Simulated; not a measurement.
# GaAs: relaxation and set-up runs, part 2 of 2

Aim: relax GaAs, then run the references that a scan would need.

DFT PBE+D3(BJ), scalar-relativistic, plane waves, PAW. The steps go on from the part before.

## Step 4: The clean substrate in the cell of the map

A dipole layer in the vacuum cancels the field that periodic copies would set up if the slab's two faces differ.

input.yaml

```yaml
crystal:
  lattice:
    - [4.0241507464, 0.0, 0.0]
    - [-2.0120753732, 3.4850167751, 0.0]
    - [0.0, 0.0, 16.0876032305]
  atoms:
    - { symbol: Ga, position: [0.3333333333, 0.6666666667, 0.2851638721] }
    - { symbol: As, position: [0.6666666667, 0.3333333333, 0.2486386532] }
basis:
  ecutwfc: 420
kpoints:
  mp_grid: { grid: [9, 9, 1] }
hamiltonian:
  xc: pbe
  pseudopotentials: { kind: paw, paw: { folder: soft_1 } }
  dispersion: d3bj
scf:
  occupations: { method: gaussian, width: 0.05 }
output:
  forces: true
  eigenvalues: true
efield:
  axis: 3
  dipole_correction: true
  ramp_width: 0.04
```

On the command line:

```
$ dft run input.yaml --threads 1 --pin off --max-ram 3072MiB --backend cpu --events-out ev --progress --plain --runs-dir out
```

Log:

```text
[... 35 lines left out ...]
SCF 1 converged in 9 iterations: F = -8639.328729 eV  dr2 = 8.77e-9
SCF converged after 9 iterations
Free energy (F): -8639.328729 eV
Harris-Foulkes:  -8639.328729 eV  (|F-HF|=1.06e-8)
Internal energy: -8639.328729 eV  (E = F + TS)
E sigma→0 (E₀):  -8639.328729 eV
Fermi energy:    -2.053455 eV
Dipole field:    D = 0.048224 V/Å  (p = 0.060127 e·Å, saw-weighted, corrected)
Work function:   Φ+ = 4.1786 eV   Φ− = 4.9544 eV
Levels:          The Fermi level and band energies are counted from a zero that moves with the ramp; work functions are not
--- Per-component energies (eV) ---
  E_band       = -597.636836
  E_kinetic    = 207.483192
  E_local      = -13962.435863  (includes V_loc(G=0)·N_el)
  E_nonlocal   = -487.910047
  E_hartree    = 7143.971609
  E_xc         = -132.697953
  E_vxc        = -128.119117  (∫ρ·V_xc dr)
  E_paw        = -4002.343909  (= ΣΔE_a)
  E_vpaw       = -514.631020  (= ΣTr[D̂ρ^β])
  E_aug_tail   = -0.000216  (compensation charges beyond the density's cutoff)
  E_efield     = 0.001450  (sawtooth field / dipole correction)
  E_vefield    = 0.031236  (∫n·V_field dr)
  E_ewald      = 2594.869526
  E_disp       = -0.266517  (pairwise vdW)
  E_smearing   = -0.000000  (= −TS)
  E_closure    = -0.000000  (closes the sum)
  Σ components = -8639.328729   (vs F -8639.328729, Δ=0.00e0)
--- Forces (eV/Å), atoms counted from 1 ---
  atom   1  Ga     0.00000000    -0.00000000    -0.00039055
  atom   2  As     0.00000000    -0.00000000     0.00044178
  max |Σ_I F_I| component: 5.12e-5 eV/Å
--- Band table (eV; the first three rows and the last of 12) ---
  k-point 0: bands = ["-37.1736", "-37.1736", "-37.1367", "-37.1367", "-37.1328", "-17.1086", "-17.0085", "-17.0085", "-16.9481", "-16.9481", "-13.7958", "-5.1665", "-2.7546", "-2.7546", "-1.4384", "0.7239", "2.4033", "2.4033"]
  k-point 1: bands = ["-37.1736", "-37.1734", "-37.1368", "-37.1368", "-37.1327", "-17.1048", "-17.0122", "-17.0075", "-16.9498", "-16.9449", "-13.6797", "-5.2544", "-3.8000", "-2.9857", "-0.4509", "0.8679", "2.2285", "2.5700"]
  k-point 2: bands = ["-37.1737", "-37.1731", "-37.1369", "-37.1368", "-37.1325", "-17.0967", "-17.0205", "-17.0056", "-16.9541", "-16.9360", "-13.3467", "-6.1994", "-4.1697", "-3.4648", "-0.0312", "0.9101", "2.5408", "3.0018"]
  k-point 11: bands = ["-37.1732", "-37.1730", "-37.1371", "-37.1369", "-37.1319", "-17.0775", "-17.0339", "-17.0077", "-16.9601", "-16.9200", "-12.0939", "-8.5888", "-5.8148", "-2.6699", "-0.8459", "2.7788", "3.9303", "4.5245"]
```

It took 11 s on 1 thread of Arm Neoverse N1, shared host; peak memory 0.37 GiB.

This gives gap on the mesh 1.23 eV; ionisation potential 4.80 eV (top face), 5.57 eV (bottom face); electron affinity 3.56 eV (top face), 4.34 eV (bottom face); dipole along +c 0.060 e·Å per cell.

Plane-averaged electrostatic potential energy of an electron across the slab, counted from the valence-band top:

(z (Å), V (eV)): (0.00, 5.57), (0.30, 5.57), (0.60, 5.57), (0.89, 5.56), (1.19, 5.55), (1.49, 5.53), (1.79, 5.48), (2.09, 5.37), (2.38, 5.12), (2.68, 4.53), (2.98, 3.19), (3.28, 0.33), (3.58, -1.67), (3.87, -2.57), (4.17, -2.20), (4.47, -1.37), (4.77, -0.38), (5.06, 0.33), (5.36, 1.16), (5.66, 3.05), (5.96, 4.00), (6.26, 4.43), (6.55, 4.63), (6.85, 4.72), (7.15, 4.76), (7.45, 4.78), (7.75, 4.79), (8.04, 4.79), (8.34, 4.79), (8.64, 4.79), (8.94, 4.79), (9.24, 4.79), (9.53, 4.79), (9.83, 4.79), (10.13, 4.79), (10.43, 4.79)

## Step 5: Variant: mp_grid.grid [14, 14, 1], xc lda, ecutwfc left out

input.yaml, as its differences from that of step 4:

```diff
@@ -8,8 +8,6 @@
     - { symbol: As, position: [0.6666666667, 0.3333333333, 0.2486386532] }
-basis:
-  ecutwfc: 420
 kpoints:
-  mp_grid: { grid: [9, 9, 1] }
+  mp_grid: { grid: [14, 14, 1] }
 hamiltonian:
-  xc: pbe
+  xc: lda
   pseudopotentials: { kind: paw, paw: { folder: soft_1 } }
```

On the command line:

```
$ dft run input.yaml --threads 1 --pin off --max-ram 3072MiB --backend cpu --events-out ev --progress --plain --runs-dir out
```

Log (excerpt; [...] marks lines left out):

```text
Warning: <dir> the record states the generating functional pbe (its physics header spells it `PBE`), which answers neither for hamiltonian.xc's functional nor for the lda family's — results may be inconsistent (PPs are generated against a specific XC)
[...]
Warning: the engine holds no damping parameters fitted to this dispersion correction and functional, so the run takes those fitted to pbe (hamiltonian.dispersion, under Limitations)
Warning: RAYON_NUM_THREADS=1 ignored (pool sized by the plan → 1); use --threads N
[...]
[... 3 set-up lines as earlier in the session ...]
Functional definition: SPW92
[...]
Crystal: 2 atoms, lattice volume = 225.616 Å³
Basis set: ecut = 420 eV, 4421 PW (Γ)
Bands: 18, of which v1, the nominal top of the filled ones, is band 14 counted from 1 (13 counted from 0)
[... 1 set-up line as earlier in the session ...]
Space group: P3m1 (ITA 156), of the structure as read, at distance tolerance 6.1e-5 Å
k-points: 24 of 196 (time reversal used)
[...]
SCF iter   1: F=—  HF=-8480.813684 eV  |F-HF|=—  |Δ(HF+E_count)|=         —  Δρ=1.74e-2  dr2=1.18e0  ethr=3.10e-3  p=-0.000 e·Å  D=-3.94e-6 V/Å  ΔV_dip=0.00 eV  dr2_dipole=4.34e-2  V_vac-E_F(+/−)=6.31/6.31 eV  ⟨swp⟩=6.7  Hψ=2531  notcnv=0
[...]
SCF iter   8: F=-8480.463280 eV  HF=-8480.463280 eV  |F-HF|=1.62e-8  |Δ(HF+E_count)|=   8.07e-8  Δρ=4.86e-6  dr2=4.08e-8  ethr=3.57e-10  p=0.056 e·Å  D=4.49e-2 V/Å  ΔV_dip=-0.72 eV  dr2_dipole=9.67e-11  V_vac-E_F(+/−)=4.56/5.28 eV  ⟨swp⟩=6.0  Hψ=2466  notcnv=0
[...]
SCF converged after 8 iterations
Free energy (F): -8480.463280 eV
[...]
E sigma→0 (E₀):  -8480.463280 eV
Fermi energy:    -2.415095 eV
Dipole field:    D = 0.044875 V/Å  (p = 0.055951 e·Å, saw-weighted, corrected)
Work function:   Φ+ = 4.5614 eV   Φ− = 5.2833 eV
Levels:          The Fermi level and band energies are counted from a zero that moves with the ramp; work functions are not
[...]
--- Forces (eV/Å), atoms counted from 1 ---
  atom   1  Ga    -0.00000000    -0.00000000    -0.24215656
  atom   2  As     0.00000000    -0.00000000     0.24191779
[...]
--- Band table (eV; the first three rows and the last of 24) ---
  k-point 0: bands = ["-37.6114", "-37.6114", "-37.5743", "-37.5743", "-37.5704", "-17.4772", "-17.3836", "-17.3836", "-17.3272", "-17.3272", "-14.1289", "-5.4754", "-3.0315", "-3.0315", "-1.8761", "0.4935", "2.0897", "2.0897"]
[...]
```

It took 18 s on 1 thread of Arm Neoverse N1, shared host; peak memory 0.39 GiB.

| run | ending | energy change | gap (eV) | force (eV/Å) | cycles | time |
| --- | --- | --- | --- | --- | --- | --- |
| step 4 | converged | - | 1.23 | 0.00 | 9 | 11 s |
| variant | converged | not comparable | 1.08 | 0.24 | 8 | 18 s |

After a change of functional the difference of the totals has no physical meaning; the gap on the mesh goes from 1.23 to 1.08 eV and the largest force goes from 0.00 to 0.24 eV/Å. The k-point mesh changed too. Cost: 8 SCF cycles against 9, 18 s against 11 s.

## Step 6: Results

What follows sums up all 2 parts.

| quantity | value |
| --- | --- |
| relaxed cell | a = 4.024 Å, b = 4.024 Å, c = 28.000 Å, α = 90.00°, β = 90.00°, γ = 120.00° |
| space group (0.01 Å) | P3m1 (No. 156) |
| gap on the mesh | 1.23 eV |
| step 5, run with mp_grid.grid [14, 14, 1], xc lda, ecutwfc left out (against step 4) | converged; the gap on the mesh goes from 1.23 to 1.08 eV; the largest force goes from 0.00 to 0.24 eV/Å |

No fit is drawn from this series.

These are semilocal Kohn-Sham gaps, which aren't the measured quantity. Such gaps usually fall short of the measured ones.
